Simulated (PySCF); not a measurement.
# CBr: the SCF solver's settings, part 3 of 3

PySCF 2.14.0; each run moves one setting of the base script, with the edits that it forces.

## 7. DIIS space 12

Variant 5 changes DIIS space: default → 12.

input.py

```python
from pyscf import gto, scf

mol = gto.M(
    atom='C 0 0 0; Br 0 0 1.825',
    basis='cc-pvdz',
    charge=0,
    spin=1,
    verbose=4,
)
mf = scf.UHF(mol)
mf.diis_space = 12
mf.kernel()
mf.analyze()
print('orbital energies (hartree):', [e[max(0, n-3):n+3].round(4) for e, n in zip(mf.mo_energy, mol.nelec)])
```

The run is started by

```
$ OMP_NUM_THREADS=1 python input.py
```

What it wrote:

```text
[... 27 set-up lines left out, the same as in an earlier log ...]
diis_space = 12
[... 8 set-up lines left out, the same as in an earlier log ...]
init E= -2608.98792275392

[... the frontier-level lines of each cycle are left out ...]

cycle= 1 E= -2610.05576397071  delta_E= -1.07  |g|= 0.256  |ddm|= 1.09
cycle= 2 E= -2610.09277754069  delta_E= -0.037  |g|= 0.152  |ddm|= 0.429
cycle= 3 E= -2610.10875230377  delta_E= -0.016  |g|= 0.0373  |ddm|= 0.151
cycle= 4 E= -2610.11086155771  delta_E= -0.00211  |g|= 0.0127  |ddm|= 0.0758
cycle= 5 E= -2610.11116902936  delta_E= -0.000307  |g|= 0.00443  |ddm|= 0.0299
cycle= 6 E= -2610.11121655418  delta_E= -4.75e-05  |g|= 0.00143  |ddm|= 0.0127
cycle= 7 E= -2610.11122179458  delta_E= -5.24e-06  |g|= 0.000483  |ddm|= 0.00406
cycle= 8 E= -2610.11122261192  delta_E= -8.17e-07  |g|= 0.00024  |ddm|= 0.0015
cycle= 9 E= -2610.11122286343  delta_E= -2.52e-07  |g|= 0.000108  |ddm|= 0.00101
cycle= 10 E= -2610.11122291528  delta_E= -5.18e-08  |g|= 3.28e-05  |ddm|= 0.000597
cycle= 11 E= -2610.11122291872  delta_E= -3.44e-09  |g|= 9.71e-06  |ddm|= 0.000167
cycle= 12 E= -2610.111222919  delta_E= -2.86e-10  |g|= 4.82e-06  |ddm|= 3.41e-05
Extra cycle  E= -2610.11122291906  delta_E= -5.37e-11  |g|= 3.54e-06  |ddm|= 8.66e-06
converged SCF energy = -2610.11122291906  <S^2> = 0.76185802  2S+1 = 2.0118231
**** SCF Summaries ****
Total Energy =                       -2610.111222919056218
Nuclear Repulsion Energy =              60.891624270246581
One-electron Energy =                -3752.763010382411267
Two-electron Energy =                 1081.760163193108383
Two-electron Coulomb Energy =         1176.444859232666204
DFT Exchange-Correlation Energy =      -94.684696039557821
**** MO energy ****
                             alpha | beta                alpha | beta
MO #1   energy= -490.11139844855   | -490.111302589942  occ= 1 | 1
MO #2   energy= -65.2482096696197  | -65.2480802818363  occ= 1 | 1
MO #3   energy= -58.6043756997621  | -58.6047185880788  occ= 1 | 1
MO #4   energy= -58.6041181963623  | -58.6041287862191  occ= 1 | 1
MO #5   energy= -58.603891179744   | -58.6030181405068  occ= 1 | 1
MO #6   energy= -11.3732324888276  | -11.34747558162    occ= 1 | 1
MO #7   energy= -9.89776411709125  | -9.89750552271291  occ= 1 | 1
MO #8   energy= -7.50859762231995  | -7.50956052188828  occ= 1 | 1
MO #9   energy= -7.50355555022513  | -7.5041424551611   occ= 1 | 1
MO #10  energy= -7.50273783374764  | -7.50020236083956  occ= 1 | 1
MO #11  energy= -3.24576942661361  | -3.24603137980107  occ= 1 | 1
MO #12  energy= -3.24314104955196  | -3.24359761783758  occ= 1 | 1
MO #13  energy= -3.24127937766682  | -3.24034454181079  occ= 1 | 1
MO #14  energy= -3.23540453212804  | -3.23481201345665  occ= 1 | 1
MO #15  energy= -3.23525208188617  | -3.23452005210579  occ= 1 | 1
MO #16  energy= -1.11166476372303  | -1.08933745291503  occ= 1 | 1
MO #17  energy= -0.79578897970658  | -0.713868974733798 occ= 1 | 1
MO #18  energy= -0.538202013873583 | -0.472735849737514 occ= 1 | 1
MO #19  energy= -0.477791660594507 | -0.460001802235372 occ= 1 | 1
MO #20  energy= -0.471712736617715 | -0.447894385511761 occ= 1 | 1
MO #21  energy= -0.375514527314093 | 0.0579900109150904 occ= 1 | 0
MO #22  energy= 0.032848167747253  | 0.111633222368216  occ= 0 | 0
MO #23  energy= 0.174007637019282  | 0.196165349491636  occ= 0 | 0
MO #24  energy= 0.568230453563387  | 0.573643458040926  occ= 0 | 0
MO #25  energy= 0.631237511484257  | 0.668908904277368  occ= 0 | 0
MO #26  energy= 0.659645023037971  | 0.669405032279485  occ= 0 | 0
MO #27  energy= 0.668932104258526  | 0.680554373339262  occ= 0 | 0
MO #28  energy= 0.679384140418373  | 0.694591689262884  occ= 0 | 0
MO #29  energy= 0.682234736817326  | 0.733599003700854  occ= 0 | 0
MO #30  energy= 0.718760410155618  | 0.733801029630172  occ= 0 | 0
MO #31  energy= 0.728621184681813  | 0.733987930995477  occ= 0 | 0
MO #32  energy= 0.728722355211506  | 0.773447933746712  occ= 0 | 0
MO #33  energy= 0.773501685618049  | 0.788063485431279  occ= 0 | 0
MO #34  energy= 0.786529977352624  | 0.808916375440949  occ= 0 | 0
MO #35  energy= 0.95091915311812   | 0.979950324450904  occ= 0 | 0
MO #36  energy= 1.20959709730964   | 1.22041746473571   occ= 0 | 0
MO #37  energy= 1.351104206681     | 1.43354056022642   occ= 0 | 0
MO #38  energy= 1.35271203650622   | 1.43446258442896   occ= 0 | 0
MO #39  energy= 1.55738373823104   | 1.5850472751396    occ= 0 | 0
MO #40  energy= 1.57668904826792   | 1.62491734386747   occ= 0 | 0
MO #41  energy= 1.96818183833044   | 1.99303854749817   occ= 0 | 0

To work with the spin densities directly, `use mulliken_meta_spin()` only printing them here.

 ** Mulliken spin pop alpha/beta on meta-lowdin orthogonal AOs **
 ** Mulliken Spin Density (per AO)  **
spin_pop of  0 C 1s       -0.00000
spin_pop of  0 C 2s        0.03210
spin_pop of  0 C 3s       -0.00090
spin_pop of  0 C 2px       0.04573
spin_pop of  0 C 2py       0.90673
spin_pop of  0 C 2pz       0.00735
spin_pop of  0 C 3px       0.00012
spin_pop of  0 C 3py       0.00263
spin_pop of  0 C 3pz      -0.00050
spin_pop of  0 C 3dxy      0.00002
spin_pop of  0 C 3dyz      0.00086
spin_pop of  0 C 3dz^2     0.00073
spin_pop of  0 C 3dxz      0.00027
spin_pop of  0 C 3dx2-y2    0.00019
spin_pop of  1 Br 1s       -0.00000
spin_pop of  1 Br 2s        0.00000
spin_pop of  1 Br 3s       -0.00012
spin_pop of  1 Br 4s        0.00056
spin_pop of  1 Br 5s        0.00025
spin_pop of  1 Br 2px      -0.00000
spin_pop of  1 Br 2py       0.00000
spin_pop of  1 Br 2pz      -0.00000
spin_pop of  1 Br 3px      -0.00000
spin_pop of  1 Br 3py       0.00001
spin_pop of  1 Br 3pz      -0.00001
spin_pop of  1 Br 4px      -0.01851
spin_pop of  1 Br 4py       0.05854
spin_pop of  1 Br 4pz      -0.03980
spin_pop of  1 Br 5px       0.00002
spin_pop of  1 Br 5py       0.00086
spin_pop of  1 Br 5pz      -0.00002
spin_pop of  1 Br 3dxy      0.00000
spin_pop of  1 Br 3dyz      0.00000
spin_pop of  1 Br 3dz^2    -0.00000
spin_pop of  1 Br 3dxz     -0.00000
spin_pop of  1 Br 3dx2-y2    0.00000
spin_pop of  1 Br 4dxy      0.00000
spin_pop of  1 Br 4dyz      0.00256
spin_pop of  1 Br 4dz^2     0.00013
spin_pop of  1 Br 4dxz      0.00020
spin_pop of  1 Br 4dx2-y2    0.00001
 ** Mulliken Spin Density (per atom)  **
spin density of  0 C =      0.99532
spin density of  1 Br =      0.00468
 ** Mulliken pop alpha/beta on meta-lowdin orthogonal AOs **
 ** Mulliken pop       alpha | beta **
pop of  0 C 1s        0.99999 | 1.00000
pop of  0 C 2s        0.92662 | 0.89452
pop of  0 C 3s        0.00428 | 0.00519
pop of  0 C 2px       0.12736 | 0.08163
pop of  0 C 2py       0.96760 | 0.06088
pop of  0 C 2pz       0.49386 | 0.48651
pop of  0 C 3px       0.00024 | 0.00013
pop of  0 C 3py       0.00268 | 0.00005
pop of  0 C 3pz       0.00058 | 0.00108
pop of  0 C 3dxy      0.00008 | 0.00006
pop of  0 C 3dyz      0.00184 | 0.00098
pop of  0 C 3dz^2     0.00528 | 0.00455
pop of  0 C 3dxz      0.00151 | 0.00123
pop of  0 C 3dx2-y2    0.00068 | 0.00049
pop of  1 Br 1s        1.00000 | 1.00000
pop of  1 Br 2s        0.99998 | 0.99997
pop of  1 Br 3s        0.99873 | 0.99885
pop of  1 Br 4s        0.94565 | 0.94509
pop of  1 Br 5s        0.00227 | 0.00202
pop of  1 Br 2px       1.00000 | 1.00000
pop of  1 Br 2py       1.00000 | 1.00000
pop of  1 Br 2pz       1.00000 | 1.00000
pop of  1 Br 3px       0.99998 | 0.99998
pop of  1 Br 3py       0.99999 | 0.99998
pop of  1 Br 3pz       0.99995 | 0.99996
pop of  1 Br 4px       0.89679 | 0.91530
pop of  1 Br 4py       0.99520 | 0.93666
pop of  1 Br 4pz       0.61291 | 0.65271
pop of  1 Br 5px       0.00004 | 0.00002
pop of  1 Br 5py       0.00088 | 0.00002
pop of  1 Br 5pz       0.00380 | 0.00382
pop of  1 Br 3dxy      0.99999 | 0.99999
pop of  1 Br 3dyz      0.99999 | 0.99999
pop of  1 Br 3dz^2     0.99996 | 0.99996
pop of  1 Br 3dxz      0.99999 | 0.99999
pop of  1 Br 3dx2-y2    0.99999 | 0.99999
pop of  1 Br 4dxy      0.00001 | 0.00001
pop of  1 Br 4dyz      0.00401 | 0.00145
pop of  1 Br 4dz^2     0.00534 | 0.00520
pop of  1 Br 4dxz      0.00193 | 0.00173
pop of  1 Br 4dx2-y2    0.00004 | 0.00003
In total            21.00000 | 20.00000
 ** Mulliken atomic charges   ( Nelec_alpha | Nelec_beta ) **
charge of  0C =     -0.06988  (     3.53260      2.53728 )
charge of  1Br =      0.06988  (    17.46740     17.46272 )
Dipole moment(X, Y, Z, Debye): -0.00000, -0.00000,  0.96347
orbital energies (hartree): [array([-0.4778, -0.4717, -0.3755,  0.0328,  0.174 ,  0.5682]), array([-0.4727, -0.46  , -0.4479,  0.058 ,  0.1116,  0.1962])]
```

Wall time 1 s (1 thread of Arm Neoverse V1, shared host).

Outcome: E(SCF) = -2610.111223 Eh (no change), 12 cycles, ⟨S²⟩ = 0.762, μ = 0.96 D.

## 8. Level shift 0.1 hartree

Variant 6 changes level shift: none → 0.1 hartree.

input.py

```python
from pyscf import gto, scf

mol = gto.M(
    atom='C 0 0 0; Br 0 0 1.825',
    basis='cc-pvdz',
    charge=0,
    spin=1,
    verbose=4,
)
mf = scf.UHF(mol)
mf.level_shift = 0.1
mf.kernel()
mf.analyze()
print('orbital energies (hartree):', [e[max(0, n-3):n+3].round(4) for e, n in zip(mf.mo_energy, mol.nelec)])
```

The run is started by

```
$ OMP_NUM_THREADS=1 python input.py
```

What it wrote:

```text
[... 24 set-up lines left out, the same as in an earlier log ...]
level_shift factor = 0.1
[... 11 set-up lines left out, the same as in an earlier log ...]
init E= -2608.98792275392

[... the frontier-level lines of each cycle are left out ...]

cycle= 1 E= -2610.05073145718  delta_E= -1.06  |g|= 0.27  |ddm|= 1.08
cycle= 2 E= -2610.09801581162  delta_E= -0.0473  |g|= 0.124  |ddm|=  0.4
cycle= 3 E= -2610.10871735559  delta_E= -0.0107  |g|= 0.0343  |ddm|= 0.111
cycle= 4 E= -2610.11070362613  delta_E= -0.00199  |g|= 0.0141  |ddm|= 0.0664
cycle= 5 E= -2610.11111596325  delta_E= -0.000412  |g|= 0.00578  |ddm|= 0.0323
cycle= 6 E= -2610.11120812694  delta_E= -9.22e-05  |g|= 0.00202  |ddm|= 0.0173
cycle= 7 E= -2610.11122059833  delta_E= -1.25e-05  |g|= 0.000723  |ddm|= 0.00633
cycle= 8 E= -2610.11122242887  delta_E= -1.83e-06  |g|= 0.000299  |ddm|= 0.00232
cycle= 9 E= -2610.11122279307  delta_E= -3.64e-07  |g|= 0.000146  |ddm|= 0.00105
cycle= 10 E= -2610.11122289263  delta_E= -9.96e-08  |g|= 6.83e-05  |ddm|= 0.000607
cycle= 11 E= -2610.11122291655  delta_E= -2.39e-08  |g|= 2.32e-05  |ddm|= 0.000349
cycle= 12 E= -2610.11122291873  delta_E= -2.18e-09  |g|= 1.02e-05  |ddm|= 9.37e-05
cycle= 13 E= -2610.11122291908  delta_E= -3.51e-10  |g|= 3.7e-06  |ddm|= 4.06e-05
Extra cycle  E= -2610.1112229191  delta_E= -2.36e-11  |g|= 2.15e-06  |ddm|= 6.57e-06
converged SCF energy = -2610.1112229191  <S^2> = 0.76185592  2S+1 = 2.011821
**** SCF Summaries ****
Total Energy =                       -2610.111222919104421
Nuclear Repulsion Energy =              60.891624270246581
One-electron Energy =                -3752.763009759063607
Two-electron Energy =                 1081.760162569712293
Two-electron Coulomb Energy =         1176.444859132464899
DFT Exchange-Correlation Energy =      -94.684696562752606
**** MO energy ****
                             alpha | beta                alpha | beta
MO #1   energy= -490.111398202345  | -490.11130229032   occ= 1 | 1
MO #2   energy= -65.248209417144   | -65.2480800065854  occ= 1 | 1
MO #3   energy= -58.6043753800723  | -58.6047184216659  occ= 1 | 1
MO #4   energy= -58.6041179445855  | -58.6041283285214  occ= 1 | 1
MO #5   energy= -58.6038910598387  | -58.6030178648012  occ= 1 | 1
MO #6   energy= -11.3732326779889  | -11.3474758702141  occ= 1 | 1
MO #7   energy= -9.89776392598561  | -9.89750524422174  occ= 1 | 1
MO #8   energy= -7.50859729387645  | -7.50956058444303  occ= 1 | 1
MO #9   energy= -7.50355560861117  | -7.50414169939345  occ= 1 | 1
MO #10  energy= -7.50273763265384  | -7.50020211458514  occ= 1 | 1
MO #11  energy= -3.24576930042387  | -3.24603123721671  occ= 1 | 1
MO #12  energy= -3.24314083407815  | -3.24359732876046  occ= 1 | 1
MO #13  energy= -3.24127923520143  | -3.24034450250122  occ= 1 | 1
MO #14  energy= -3.23540428937472  | -3.23481152496155  occ= 1 | 1
MO #15  energy= -3.23525184532784  | -3.23451962364163  occ= 1 | 1
MO #16  energy= -1.11166450728491  | -1.08933765743042  occ= 1 | 1
MO #17  energy= -0.795789109269002 | -0.713869362040114 occ= 1 | 1
MO #18  energy= -0.538201790508317 | -0.472734137418891 occ= 1 | 1
MO #19  energy= -0.477793543320193 | -0.460001666183214 occ= 1 | 1
MO #20  energy= -0.471714738750604 | -0.447892940956614 occ= 1 | 1
MO #21  energy= -0.375514440461689 | 0.0579877314144341 occ= 1 | 0
MO #22  energy= 0.0328509818209499 | 0.111632603153493  occ= 0 | 0
MO #23  energy= 0.174007187399632  | 0.19616525237141   occ= 0 | 0
MO #24  energy= 0.568230475159891  | 0.573643207320469  occ= 0 | 0
MO #25  energy= 0.631237619137687  | 0.668908737892373  occ= 0 | 0
MO #26  energy= 0.659645179667325  | 0.669405105529994  occ= 0 | 0
MO #27  energy= 0.66893234049743   | 0.680554110573368  occ= 0 | 0
MO #28  energy= 0.679384554479205  | 0.694592671965625  occ= 0 | 0
MO #29  energy= 0.682233761084013  | 0.733598078925501  occ= 0 | 0
MO #30  energy= 0.718761216570238  | 0.733802107598336  occ= 0 | 0
MO #31  energy= 0.728620413959497  | 0.733989001634158  occ= 0 | 0
MO #32  energy= 0.728721583463225  | 0.773447638176223  occ= 0 | 0
MO #33  energy= 0.77350160517233   | 0.788064122272542  occ= 0 | 0
MO #34  energy= 0.786529210631071  | 0.808916315854207  occ= 0 | 0
MO #35  energy= 0.95091914054181   | 0.979949834810401  occ= 0 | 0
MO #36  energy= 1.20959676226484   | 1.22041754075707   occ= 0 | 0
MO #37  energy= 1.35110486352617   | 1.43353911613525   occ= 0 | 0
MO #38  energy= 1.35271275541777   | 1.43446119938664   occ= 0 | 0
MO #39  energy= 1.55738305508736   | 1.58504701498862   occ= 0 | 0
MO #40  energy= 1.57668868217759   | 1.62491761998903   occ= 0 | 0
MO #41  energy= 1.96818125234714   | 1.99303880035951   occ= 0 | 0

To work with the spin densities directly, `use mulliken_meta_spin()` only printing them here.

 ** Mulliken spin pop alpha/beta on meta-lowdin orthogonal AOs **
 ** Mulliken Spin Density (per AO)  **
spin_pop of  0 C 1s       -0.00000
spin_pop of  0 C 2s        0.03209
spin_pop of  0 C 3s       -0.00090
spin_pop of  0 C 2px       0.90161
spin_pop of  0 C 2py       0.05083
spin_pop of  0 C 2pz       0.00736
spin_pop of  0 C 3px       0.00261
spin_pop of  0 C 3py       0.00013
spin_pop of  0 C 3pz      -0.00050
spin_pop of  0 C 3dxy      0.00003
spin_pop of  0 C 3dyz      0.00028
spin_pop of  0 C 3dz^2     0.00073
spin_pop of  0 C 3dxz      0.00086
spin_pop of  0 C 3dx2-y2    0.00019
spin_pop of  1 Br 1s       -0.00000
spin_pop of  1 Br 2s        0.00000
spin_pop of  1 Br 3s       -0.00012
spin_pop of  1 Br 4s        0.00056
spin_pop of  1 Br 5s        0.00025
spin_pop of  1 Br 2px       0.00000
spin_pop of  1 Br 2py      -0.00000
spin_pop of  1 Br 2pz      -0.00000
spin_pop of  1 Br 3px       0.00001
spin_pop of  1 Br 3py      -0.00000
spin_pop of  1 Br 3pz      -0.00001
spin_pop of  1 Br 4px       0.05808
spin_pop of  1 Br 4py      -0.01804
spin_pop of  1 Br 4pz      -0.03981
spin_pop of  1 Br 5px       0.00086
spin_pop of  1 Br 5py       0.00003
spin_pop of  1 Br 5pz      -0.00002
spin_pop of  1 Br 3dxy      0.00000
spin_pop of  1 Br 3dyz     -0.00000
spin_pop of  1 Br 3dz^2    -0.00000
spin_pop of  1 Br 3dxz      0.00000
spin_pop of  1 Br 3dx2-y2    0.00000
spin_pop of  1 Br 4dxy      0.00000
spin_pop of  1 Br 4dyz      0.00021
spin_pop of  1 Br 4dz^2     0.00014
spin_pop of  1 Br 4dxz      0.00254
spin_pop of  1 Br 4dx2-y2    0.00001
 ** Mulliken Spin Density (per atom)  **
spin density of  0 C =      0.99531
spin density of  1 Br =      0.00469
 ** Mulliken pop alpha/beta on meta-lowdin orthogonal AOs **
 ** Mulliken pop       alpha | beta **
pop of  0 C 1s        0.99999 | 1.00000
pop of  0 C 2s        0.92662 | 0.89452
pop of  0 C 3s        0.00428 | 0.00519
pop of  0 C 2px       0.96261 | 0.06100
pop of  0 C 2py       0.13234 | 0.08151
pop of  0 C 2pz       0.49387 | 0.48651
pop of  0 C 3px       0.00266 | 0.00005
pop of  0 C 3py       0.00026 | 0.00012
pop of  0 C 3pz       0.00058 | 0.00108
pop of  0 C 3dxy      0.00010 | 0.00007
pop of  0 C 3dyz      0.00151 | 0.00123
pop of  0 C 3dz^2     0.00528 | 0.00455
pop of  0 C 3dxz      0.00183 | 0.00098
pop of  0 C 3dx2-y2    0.00066 | 0.00047
pop of  1 Br 1s        1.00000 | 1.00000
pop of  1 Br 2s        0.99998 | 0.99997
pop of  1 Br 3s        0.99873 | 0.99885
pop of  1 Br 4s        0.94565 | 0.94509
pop of  1 Br 5s        0.00227 | 0.00202
pop of  1 Br 2px       1.00000 | 1.00000
pop of  1 Br 2py       1.00000 | 1.00000
pop of  1 Br 2pz       1.00000 | 1.00000
pop of  1 Br 3px       0.99999 | 0.99998
pop of  1 Br 3py       0.99998 | 0.99998
pop of  1 Br 3pz       0.99995 | 0.99996
pop of  1 Br 4px       0.99462 | 0.93653
pop of  1 Br 4py       0.89739 | 0.91543
pop of  1 Br 4pz       0.61290 | 0.65271
pop of  1 Br 5px       0.00087 | 0.00002
pop of  1 Br 5py       0.00005 | 0.00002
pop of  1 Br 5pz       0.00380 | 0.00382
pop of  1 Br 3dxy      0.99999 | 0.99999
pop of  1 Br 3dyz      0.99999 | 0.99999
pop of  1 Br 3dz^2     0.99996 | 0.99996
pop of  1 Br 3dxz      0.99999 | 0.99999
pop of  1 Br 3dx2-y2    0.99999 | 0.99999
pop of  1 Br 4dxy      0.00001 | 0.00001
pop of  1 Br 4dyz      0.00194 | 0.00173
pop of  1 Br 4dz^2     0.00534 | 0.00520
pop of  1 Br 4dxz      0.00400 | 0.00145
pop of  1 Br 4dx2-y2    0.00004 | 0.00003
In total            21.00000 | 20.00000
 ** Mulliken atomic charges   ( Nelec_alpha | Nelec_beta ) **
charge of  0C =     -0.06988  (     3.53260      2.53729 )
charge of  1Br =      0.06988  (    17.46740     17.46271 )
Dipole moment(X, Y, Z, Debye):  0.00000, -0.00000,  0.96348
orbital energies (hartree): [array([-0.4778, -0.4717, -0.3755,  0.0329,  0.174 ,  0.5682]), array([-0.4727, -0.46  , -0.4479,  0.058 ,  0.1116,  0.1962])]
```

Run time: 1 s. Hardware: 1 thread of Arm Neoverse V1, shared host.

Outcome: E(SCF) = -2610.111223 Eh (no change), 13 cycles, ⟨S²⟩ = 0.762, μ = 0.96 D.

## 9. Side by side

The summary covers parts 1 to 3.

| run | E(SCF) (hartree) | from base (eV) | cycles | gap, α spin (eV) | SCF dipole (D) |
| --- | --- | --- | --- | --- | --- |
| base | -2610.111223 | 0 | 12 | 11.11 | 0.96 |
| second-order solver on | -2610.111223 | 0.0000 | 3 macro | 11.11 | 0.96 |
| smearing width 0.05 hartree | -2609.934985 | not comparable | 12 | n/a | 1.60 |
| initial guess core | -2610.111223 | 0.0000 | 12 | 11.11 | 0.96 |
| initial guess mod_huckel | -2610.111223 | 0.0000 | 11 | 11.11 | 0.96 |
| DIIS space 12 | -2610.111223 | 0.0000 | 12 | 11.11 | 0.96 |
| level shift 0.1 hartree | -2610.111223 | 0.0000 | 13 | 11.11 | 0.96 |

Wall time on 1 thread of Arm Neoverse V1, shared host, start-up included: base 1.1 s; second-order solver on 1 s; smearing width 0.05 hartree 0.94 s; initial guess core 1 s; initial guess mod_huckel 1.1 s; DIIS space 12 1 s; level shift 0.1 hartree 1 s.

Distance from each run's final energy (log10 hartree) by cycle:

| run | cycle 1 | cycle 2 | cycle 3 | cycle 5 | cycle 8 | cycle 12 |
| --- | --- | --- | --- | --- | --- | --- |
| base | -1.3 | -1.7 | -2.6 | -4.3 | -6.5 | -10.2 |
| second-order solver on | -4.7 | < -11 | < -11 | done | done | done |
| smearing width 0.05 hartree | -1.3 | -1.5 | -2.9 | -5.8 | -6.6 | -10.2 |
| initial guess core | -1.3 | -1.7 | -2.6 | -4.3 | -6.5 | -10.2 |
| initial guess mod_huckel | -1.3 | -1.9 | -3.3 | -4.8 | -6.9 | done |
| DIIS space 12 | -1.3 | -1.7 | -2.6 | -4.3 | -6.5 | -10.2 |
| level shift 0.1 hartree | -1.2 | -1.9 | -2.6 | -4.0 | -6.3 | -9.4 |

What this shows: With second-order solver on or initial guess core or initial guess mod_huckel or DIIS space 12 or level shift 0.1 hartree the SCF ends at the base energy. PySCF falls back to minao for a guess that it doesn't know or can't read, so that run repeats the base. With initial guess core, initial guess mod_huckel, DIIS space 12, level shift 0.1 hartree the path hardly changes: 11 to 13 cycles against 12.
